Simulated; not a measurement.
**CH₄ClNO₂W: one species, many methods**

An exercise on one series of results from a longer session: the logs are not shown, and one member is left open.

The runs use an electronic-structure code, Gaussian basis; functionals in def2-TZVPP, the program's frozen cores in correlated methods.

Plan: LDA (SPW92), PBE-D4, revPBE-D4, BLYP-D4, r2SCAN-D4, B97M-V, PBE0-D4, B3LYP-D4, r2SCANh-D4, r2SCAN0-D4, HSE06-D4, BHLYP-D4, CAM-B3LYP-D4, LC-ωPBE, ωB97X-V, ωB97M-V, B2PLYP, PBE-QIDH; CCSD(T)/def2-SVP; CCSD(T)/def2-TZVPP; MP2/def2-QZVPP; extrapolation to the limit; RPA on PBE.

## Structure used throughout

All runs share one geometry, relaxed beforehand with PBE0-D4 in a triple-zeta def2 set. W takes the def2 core potential; no spin-orbit term is included.

SMILES `C[N]=[W](=[O])([OH])[Cl]`, 10 atoms, charge 0, spin multiplicity 1.

Atoms are counted from 1 here; the program's logs count them from 0.

Bond lengths: C1–N2 1.418 Å, C1–H7 1.095 Å, C1–H8 1.095 Å, C1–H9 1.095 Å, N2–W3 1.741 Å, W3–O4 1.704 Å, W3–O5 1.887 Å, W3–Cl6 2.286 Å, O5–H10 0.959 Å. Angles: N2–C1–H7 110.2°, N2–C1–H8 111.6°, N2–C1–H9 109.8°, H7–C1–H8 108.8°, H7–C1–H9 107.7°, H8–C1–H9 108.7°, C1–N2–W3 154.6°, N2–W3–O4 107.9°, N2–W3–O5 108.5°, N2–W3–Cl6 107.5°, O4–W3–O5 109.4°, O4–W3–Cl6 110.0°, O5–W3–Cl6 113.3°, W3–O5–H10 124.7°.

The first run:

Contents of in.yaml:

```yaml
crystal:
  periodic: [false, false, false]
  atoms:
    - {symbol: C, position_ang: [-0.118999, -1.336266, 1.191987]}
    - {symbol: N, position_ang: [-0.013404, -0.120607, 0.469141]}
    - {symbol: W, position_ang: [-0.295635, 0.929977, -0.889815]}
    - {symbol: O, position_ang: [-1.112624, 0.032118, -2.085418]}
    - {symbol: O, position_ang: [1.371571, 1.501061, -1.563298]}
    - {symbol: Cl, position_ang: [-1.616529, 2.649231, -0.166402]}
    - {symbol: H, position_ang: [0.875357, -1.694178, 1.476765]}
    - {symbol: H, position_ang: [-0.617771, -2.113429, 0.602930]}
    - {symbol: H, position_ang: [-0.689672, -1.173116, 2.111661]}
    - {symbol: H, position_ang: [2.217705, 1.325209, -1.147553]}
basis:
  gaussian: {orbitals: def2-TZVPP}
hamiltonian: {xc: lda}
output: {orbitals: {seedname: orbitals}}
```

Started as:

```sh
$ dft run in.yaml --threads 4 --pin off --events-out ev --progress --plain --max-ram 11315MiB
```

Among the steps run: LDA; PBE-D4 (GGA); revPBE-D4 (GGA); BLYP-D4 (GGA); r2SCAN-D4 (meta-GGA); B97M-V (meta-GGA); PBE0-D4 (hybrid); B3LYP-D4 (hybrid); r2SCANh-D4 (hybrid); r2SCAN0-D4 (hybrid); HSE06-D4 (hybrid); BHLYP-D4 (hybrid); CAM-B3LYP-D4 (range-separated); LC-ωPBE (range-separated); ωB97X-V (range-separated); ωB97M-V (range-separated); B2PLYP (double hybrid); PBE-QIDH (double hybrid).

One of the session's tables, all rows but one given; the rest of the session is left out.

It belongs to the step «Orbital energies across the functionals». 

```
  functional  HOMO (eV)  LUMO (eV)  gap (eV)
 LDA (SPW92)      -6.63      -2.63      4.00
      PBE-D4      -6.45      -2.38      4.07
   revPBE-D4      -6.38      -2.29      4.09
     BLYP-D4      -6.33      -2.29      4.04
   r2SCAN-D4      -6.74      -2.30      4.43
      B97M-V      -6.81      -2.27      4.54
     PBE0-D4      -7.81      -1.64      6.17
    B3LYP-D4      -7.59      -1.87      5.72
  r2SCANh-D4      -7.24      -2.02      5.22
  r2SCAN0-D4      -8.01      -1.59      6.42
    HSE06-D4      -7.41      -2.01      5.40
    BHLYP-D4          ?          ?         ?
CAM-B3LYP-D4      -9.16      -0.60      8.56
     LC-ωPBE     -10.47       0.54     11.01
     ωB97X-V     -10.13       0.47     10.60
     ωB97M-V     -10.04       0.42     10.46
```

Estimate the missing values for BHLYP-D4.

Worked estimate for «HOMO (eV)». Against the share of exact exchange, BLYP-D4 (0, -6.33), B3LYP-D4 (0.2, -7.59) give a slope of -6.30 per unit share; at 0.5 the line stands at -9.48.

As computed: HOMO (eV): -9.08; LUMO (eV): -0.76; gap (eV): 8.32. In «HOMO (eV)» the line misses by -0.40.

Run times: 22 of the runs behind this (inputs of 10 atoms) needed 1.2 s to 2.4 min of wall time each (median 4.2 s), on 4 threads of Intel Xeon 6975P-C. Of these: revPBE-D4/def2-TZVPP single point, 1.9 s; LC-wPBE/def2-TZVPP single point, 3 s; CAM-B3LYP-D4/def2-TZVPP single point, 3.8 s; B3LYP-D4/def2-TZVPP single point, 4.3 s; wB97X-V/def2-TZVPP single point, 8 s; CCSD(T)/def2-TZVPP single point, 2.4 min. Each time covers all that its run computed. The hosts were shared, and the program was a development build.
